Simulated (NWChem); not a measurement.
```json
[
 {"": "A", "SMILES": "[Mg]=[O]", "formula": "MgO", "geometry optimised at": "B3LYP/6-31G* (spherical d)"},
 {"": "B", "SMILES": "FC(F)(F)Br", "formula": "CBrF3", "geometry optimised at": "PBE-D3(BJ)/def2-SVP"},
 {"": "C", "SMILES": "C#C/C=N/C", "formula": "C4H5N", "geometry optimised at": "PBE0/def2-SVP"},
 {"": "D", "SMILES": "[O]([BeH])C", "formula": "CH4BeO", "geometry optimised at": "PBE-D3(BJ)/def2-SVP"}
]
```

Q: Rank by lowest singlet excitation energy, lowest first, as NWChem gives it at Hartree-Fock/6-31G*, CIS. Flexible species stand in one conformer each, which need not be the lowest.

A: A (0.63 eV), C (5.47 eV), B (6.96 eV), D (9.44 eV)
